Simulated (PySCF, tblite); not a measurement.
# C4H11AsSi: geometry, infrared bands and NMR shifts

What infrared bands and NMR shifts should C4H11AsSi (`C[C@@H]1[SiH2]C[C@@H]1[AsH2]`) show?

Computed with tblite 0.8.0 and PySCF 2.14.0, with density-fitted response routines of our own, on a single molecule in the gas phase. Atoms are numbered from 0 throughout.

## 1. The molecule as given

17 atoms, charge 0, multiplicity 1; geometry from: force field or distance geometry start.

Bonds of the start (Å): C0–C1 1.50, C1–Si2 1.84, Si2–C3 1.85, C3–C4 1.54, C4–As5 1.95, C4–C1 1.51, C0–H6 1.13, C0–H7 1.11, C0–H8 1.10, C1–H9 1.11, Si2–H10 1.46, Si2–H11 1.46, C3–H12 1.08, C3–H13 1.10, C4–H14 1.11, As5–H15 1.58, As5–H16 1.55.

## 2. Geometry optimisation with GFN2-xTB

What the job is given:

```
{"job": {"kind": "relax", "xc": "GFN2-xTB", "basis": "xTB"}, "charge": 0, "multiplicity": 1}
C     -0.478900    -1.514500    -0.756800
C     -0.705000    -0.590400     0.403100
Si    -1.580000     0.939000    -0.143200
C      0.166600     1.512700     0.048700
C      0.480000     0.230000     0.841600
As     2.141100    -0.625100     0.269400
H     -1.361200    -1.424100    -1.453200
H     -0.448100    -2.546400    -0.338400
H      0.470600    -1.274800    -1.262900
H     -1.239500    -1.062000     1.257400
H     -2.473900     1.495700     0.867800
H     -2.100300     0.902200    -1.509700
H      0.721000     1.588000    -0.874000
H      0.206800     2.416400     0.670900
H      0.395100     0.476000     1.919100
H      3.315500    -0.250700     1.251200
H      2.483200    -0.260100    -1.201100
```

The run is started by

```console
$ OMP_NUM_THREADS=1 python probes_run.py task.json out
```

The driver reads the jobs from task.json and runs them one after another.

What it wrote:

```text
step      E/eV     max force
  0    -494.49642    3.296
  1    -494.86651    2.485
  2    -495.23283    1.206
  3    -495.43308    1.199
  4    -495.55347    1.126
  5    -495.64506    0.992
  6    -495.72345    0.725
  7    -495.76614    0.552
  8    -495.79384    0.403
  9    -495.81386    0.335
 10    -495.82788    0.315
 11    -495.84586    0.417
 12    -495.86152    0.522
 13    -495.88006    0.509
 14    -495.90291    0.462
 15    -495.92567    0.364
 16    -495.93914    0.215
 17    -495.94591    0.195
 18    -495.95201    0.197
 19    -495.95902    0.252
 20    -495.96610    0.199
 21    -495.97275    0.191
 22    -495.97896    0.183
 23    -495.98469    0.196
 24    -495.98944    0.170
 25    -495.99321    0.154
 26    -495.99636    0.153
 27    -495.99895    0.136
 28    -496.00107    0.114
 29    -496.00309    0.135
 30    -496.00531    0.146
 31    -496.00778    0.159
 32    -496.01036    0.168
 33    -496.01295    0.129
 34    -496.01569    0.149
 35    -496.01889    0.163
 36    -496.02235    0.171
 37    -496.02541    0.150
 38    -496.02792    0.118
 39    -496.03025    0.121
 40    -496.03281    0.150
 41    -496.03483    0.192
 42    -496.03721    0.156
 43    -496.03915    0.098
 44    -496.04119    0.081
 45    -496.04199    0.084
 46    -496.04343    0.088
 47    -496.04413    0.085
 48    -496.04491    0.070
 49    -496.04558    0.059
 50    -496.04613    0.048
 51    -496.04648    0.043
 52    -496.04673    0.041
 53    -496.04698    0.053
 54    -496.04728    0.053
 55    -496.04757    0.035
 56    -496.04779    0.044
 57    -496.04799    0.043
 58    -496.04821    0.048
 59    -496.04846    0.050
 60    -496.04870    0.040
 61    -496.04891    0.035
 62    -496.04910    0.030
 63    -496.04930    0.045
 64    -496.04950    0.038
 65    -496.04968    0.027
 66    -496.04980    0.023
 67    -496.04989    0.025
 68    -496.04996    0.024
 69    -496.05002    0.018
 70    -496.05007    0.018
 71    -496.05012    0.017
 72    -496.05016    0.014
 73    -496.05019    0.012
 74    -496.05022    0.012
 75    -496.05025    0.014
 76    -496.05028    0.016
 77    -496.05032    0.014
 78    -496.05035    0.016
 79    -496.05038    0.017
 80    -496.05041    0.018
 81    -496.05045    0.016
 82    -496.05047    0.008
```

Hardware: 1 thread of Arm Neoverse N1, shared host.

Along the way: (not every step is listed)

| step | energy from step 0 (eV) | largest force (eV/Å) |
| --- | --- | --- |
| 0 | 0.0000 | 3.2958 |
| 1 | -0.3701 | 2.4849 |
| 2 | -0.7364 | 1.2061 |
| 3 | -0.9367 | 1.1991 |
| 4 | -1.0571 | 1.1264 |
| 5 | -1.1486 | 0.9918 |
| 6 | -1.2270 | 0.7246 |
| 7 | -1.2697 | 0.5517 |
| 8 | -1.2974 | 0.4031 |
| 14 | -1.4065 | 0.4620 |
| 20 | -1.4697 | 0.1994 |
| 26 | -1.4999 | 0.1530 |
| 32 | -1.5139 | 0.1675 |
| 38 | -1.5315 | 0.1180 |
| 44 | -1.5448 | 0.0814 |
| 50 | -1.5497 | 0.0478 |
| 56 | -1.5514 | 0.0436 |
| 62 | -1.5527 | 0.0301 |
| 68 | -1.5535 | 0.0237 |
| 74 | -1.5538 | 0.0123 |
| 77 | -1.5539 | 0.0137 |
| 78 | -1.5539 | 0.0158 |
| 79 | -1.5540 | 0.0169 |
| 80 | -1.5540 | 0.0175 |
| 81 | -1.5540 | 0.0158 |
| 82 | -1.5541 | 0.0083 |

Close pairs (by a distance rule), those that changed most:

| bond | before (Å) | after (Å) | change (Å) |
| --- | --- | --- | --- |
| C1–Si2 | 1.845 | 1.918 | +0.073 |
| As5–H15 | 1.576 | 1.504 | -0.072 |
| Si2–C3 | 1.848 | 1.907 | +0.059 |
| As5–H16 | 1.553 | 1.506 | -0.048 |
| C1–C4 | 1.507 | 1.548 | +0.041 |
| C0–H6 | 1.128 | 1.089 | -0.039 |
| C4–As5 | 1.954 | 1.991 | +0.037 |
| C0–C1 | 1.500 | 1.522 | +0.022 |

The final coordinates are the input of the step that follows.

## 3. Infrared spectrum with GFN2-xTB

What the job is given:

```
{"job": {"kind": "ir", "xc": "GFN2-xTB", "basis": "xTB"}, "charge": 0, "multiplicity": 1}
C     -0.552526    -1.581487    -0.794988
C     -0.795234    -0.615841     0.356140
Si    -1.549680     1.066168    -0.174147
C      0.288133     1.474069     0.130048
C      0.480665     0.117122     0.836351
As     2.223915    -0.800216     0.549590
H     -1.493343    -1.996777    -1.152801
H      0.088702    -2.409305    -0.475269
H     -0.062128    -1.075048    -1.626714
H     -1.292361    -1.156766     1.165813
H     -2.475968     1.653261     0.794424
H     -2.056968     1.155307    -1.542807
H      0.869602     1.537376    -0.791416
H      0.548731     2.337556     0.740378
H      0.404478     0.267269     1.921367
H      3.006296     0.422178     0.944624
H      2.360688    -0.382836    -0.890502
```

What it wrote:

```text
mode    cm-1     km/mol
  1      63.4      0.15
  2     162.7      0.25
  3     188.9      1.05
  4     236.7      0.99
  5     252.5      0.03
  6     260.2      0.57
  7     312.8      1.06
  8     442.4     26.83
  9     467.2     29.79
 10     517.9      1.12
 11     590.9     51.52
 12     602.1    112.03
 13     695.4    144.06
 14     719.3     68.16
 15     732.4     47.13
 16     757.8    155.80
 17     791.4    149.60
 18     798.1     28.78
 19     914.0      1.66
 20     995.4     13.63
 21    1010.0     12.05
 22    1023.7    140.34
 23    1032.5     17.25
 24    1081.4     12.64
 25    1125.5      4.24
 26    1164.5     11.34
 27    1190.5      8.41
 28    1224.4      7.67
 29    1266.3      0.76
 30    1308.9      1.00
 31    1402.1      2.79
 32    1467.9      1.15
 33    1487.4      4.33
 34    1494.2      3.10
 35    1897.4    811.09
 36    1915.9    579.75
 37    2262.4    454.91
 38    2266.1    264.85
 39    2873.2     56.55
 40    2929.8     49.10
 41    2937.0     76.54
 42    2956.8     39.34
 43    2989.2     35.61
 44    2993.4     47.83
 45    3015.7     34.09
```

The strongest bands and the atoms that carry them (share of the mass-weighted mode):

| cm⁻¹ | km/mol | atoms |
| --- | --- | --- |
| 695 | 144.1 | C1 28 %, Si2 27 % |
| 758 | 155.8 | H11 37 %, H10 36 % |
| 791 | 149.6 | H16 21 %, C3 17 %, H12 14 %, C4 13 % |
| 1024 | 140.3 | H16 43 %, H15 42 % |
| 1897 | 811.1 | H16 88 %, H15 11 % |
| 1916 | 579.8 | H15 88 %, H16 11 % |
| 2262 | 454.9 | H10 86 %, H11 10 % |
| 2266 | 264.9 | H11 86 %, H10 11 % |

## 4. Nuclear shieldings: PBE0/pcSseg-1

The job, as its differences from that of step 3:

```diff
@@ -1,2 +1,2 @@
-{"job": {"kind": "ir", "xc": "GFN2-xTB", "basis": "xTB"}, "charge": 0, "multiplicity": 1}
+{"job": {"kind": "nmr", "xc": "PBE0", "basis": "pcSseg-1"}, "charge": 0, "multiplicity": 1}
 C     -0.552526    -1.581487    -0.794988
```

Method: GIAO PBE0/pcSseg-1 NMR shielding, non-relativistic, gas phase.

What it wrote:

```text
coarse grid: 61656 points
cycle   1  E = -2683.4582829640  dE = -3.643e-01  |g| = 7.790e-01  |ddm| = 3.750e+00
cycle   2  E = -2683.4165147234  dE =  4.177e-02  |g| = 7.371e-01  |ddm| = 1.025e+00
cycle   3  E = -2683.5087504954  dE = -9.224e-02  |g| = 1.885e-01  |ddm| = 8.236e-01
cycle   4  E = -2683.5179661741  dE = -9.216e-03  |g| = 4.799e-02  |ddm| = 2.356e-01
cycle   5  E = -2683.5184195257  dE = -4.534e-04  |g| = 1.012e-02  |ddm| = 4.795e-02
cycle   6  E = -2683.5184448512  dE = -2.533e-05  |g| = 2.294e-03  |ddm| = 1.108e-02
cycle   7  E = -2683.5184459089  dE = -1.058e-06  |g| = 5.972e-04  |ddm| = 2.693e-03
final grid: 128928 points
cycle   8  E = -2683.5184810415  dE = -8.512e-08  |g| = 7.442e-04  |ddm| = 2.610e-03
cycle   9  E = -2683.5184809725  dE =  6.904e-08  |g| = 9.738e-04  |ddm| = 1.583e-03
cycle  10  E = -2683.5184811577  dE = -1.852e-07  |g| = 8.206e-05  |ddm| = 8.285e-04
cycle  11  E = -2683.5184811594  dE = -1.681e-09  |g| = 1.883e-05  |ddm| = 1.057e-04
cycle  12  E = -2683.5184811595  dE = -9.641e-11  |g| = 4.074e-06  |ddm| = 2.569e-05
converged SCF energy = -2683.5184811595

GIAO shielding tensors (ppm)
atom      isotropic    diamagn.    paramagn.     s11        s22        s33       span
  0 C      168.900     247.293     -78.393    152.628    172.660    181.412     28.784
  1 C      161.023     250.595     -89.572    142.299    156.654    184.117     41.819
  2 Si     380.643     880.210    -499.567    346.931    373.696    421.302     74.372
  3 C      160.532     251.867     -91.335    129.816    148.234    203.545     73.730
  4 C      149.530     251.302    -101.772    121.510    162.346    164.733     43.224
  5 As    1588.718    2874.286   -1285.567   1287.523   1554.140   1924.492    636.970
  6 H       30.444      29.008       1.436     25.502     27.647     38.184     12.682
  7 H       29.940      29.621       0.319     24.771     29.756     35.292     10.522
  8 H       30.202      31.075      -0.874     27.236     29.300     34.068      6.832
  9 H       29.785      31.961      -2.177     25.155     28.485     35.714     10.560
 10 H       26.856      29.685      -2.830     24.128     24.384     32.055      7.927
 11 H       27.119      29.427      -2.308     24.083     24.622     32.653      8.570
 12 H       29.939      31.873      -1.933     26.095     29.693     34.030      7.935
 13 H       29.506      31.075      -1.569     25.962     26.895     35.662      9.699
 14 H       28.762      33.155      -4.393     25.424     28.220     32.643      7.218
 15 H       28.580      29.450      -0.871     22.244     24.762     38.733     16.489
 16 H       28.790      29.653      -0.863     21.860     26.277     38.232     16.372
```

It took 56 s on 1 thread of Arm Neoverse N1, shared host; peak memory 0.98 GiB.

The references, computed at this level on geometries of the same kind, shield at (ppm): ¹H TMS 31.72, ¹³C TMS 186.9, ²⁹Si TMS 349.2, ⁷⁵As AsH3 1989. Their shielding less the atom's gives the shift. The references are single molecules in the gas phase. Shifts against hydride references such as AlH4− lie on their own scale. Atoms listed in one row are averaged.

| atoms | environment | σ (ppm) | δ (ppm) |
| --- | --- | --- | --- |
| C4 | sp3 CH bonded to As | 149.5 | 37.4 |
| C3 | sp3 CH2 bonded to Si | 160.5 | 26.4 |
| C1 | sp3 CH bonded to Si | 161.0 | 25.9 |
| C0 | methyl carbon | 168.9 | 18.0 |
| H10 | hydrogen on a silicon bonded to 2 C, in a 4-membered ring | 26.86 | 4.86 |
| H11 | hydrogen on a silicon bonded to 2 C, in a 4-membered ring | 27.12 | 4.60 |
| H15, H16 | hydrogen on an arsenic bonded to C | 28.68 | 3.03 |
| H14 | hydrogen on an sp3 CH bonded to As | 28.76 | 2.95 |
| H13 | hydrogen on an sp3 CH2 bonded to Si | 29.51 | 2.21 |
| H9 | hydrogen on an sp3 CH bonded to Si | 29.78 | 1.93 |
| H12 | hydrogen on an sp3 CH2 bonded to Si | 29.94 | 1.78 |
| H6, H7, H8 | hydrogen on a methyl carbon | 30.20 | 1.52 |
| Si2 | silicon bonded to 2 C, 2 H, in a 4-membered ring | 380.6 | -31.5 |
| As5 | arsenic bonded to C, 2 H | 1589 | 400 |

The run also stored atomic charges by several schemes (e):

| atoms | Mulliken | IAO | Hirshfeld | ESP fit |
| --- | --- | --- | --- | --- |
| C0 | -0.22 | -0.41 | -0.12 | -0.22 |
| C1 | -0.49 | -0.36 | -0.11 | -0.14 |
| Si2 | 0.63 | 0.73 | 0.34 | 0.44 |
| C3 | -0.40 | -0.54 | -0.17 | -0.45 |
| C4 | -0.41 | -0.27 | -0.07 | 0.15 |
| As5 | 0.04 | 0.19 | 0.12 | -0.25 |

Mayer bond orders: C0–C1 1.04, C1–Si2 0.90, Si2–C3 0.93, C3–C4 0.95, C4–As5 0.97, C4–C1 0.94.

Ring of atoms C1, Si2, C3, C4: NICS(0) 0.1, NICS(1) -0.6, NICS(1)zz 5.5 ppm (means of both faces).

## 5. What came out

| quantity | value |
| --- | --- |
| strongest single infrared mode (GFN2-xTB) | 1897 cm⁻¹, 811 km/mol |
| zero-point energy (GFN2-xTB) | 81.2 kcal/mol |
| ¹³C shifts against TMS (PBE0/pcSseg-1) | 37.4, 26.4, 25.9, 18.0 ppm |
| ¹H shifts against TMS (PBE0/pcSseg-1, means over atoms taken as alike) | 4.86, 4.60, 3.03, 2.95, 2.21, 1.93, 1.78, 1.52 ppm |
| ²⁹Si shifts against TMS (PBE0/pcSseg-1) | -31.5 ppm |
| ⁷⁵As shifts against AsH3 (PBE0/pcSseg-1) | 400 ppm |

What this shows: The optimisation took 82 steps and gained 1.554 eV; among the close pairs (by a distance rule), C1–Si2 changed most, from 1.845 to 1.918 Å. No mode is imaginary among the 45: a minimum at this level. The strongest single mode, at 1897 cm⁻¹, moves mainly H16. Unscaled tight-binding wavenumbers are off by several per cent, some by more. Its intensities can rank the bands wrongly. At PBE0/pcSseg-1: Shielding is most anisotropic at As5 (span 637 ppm, paramagnetic term -1286 ppm). Spin-orbit coupling is left out, which matters for shieldings and couplings at and beside the heavy atoms.
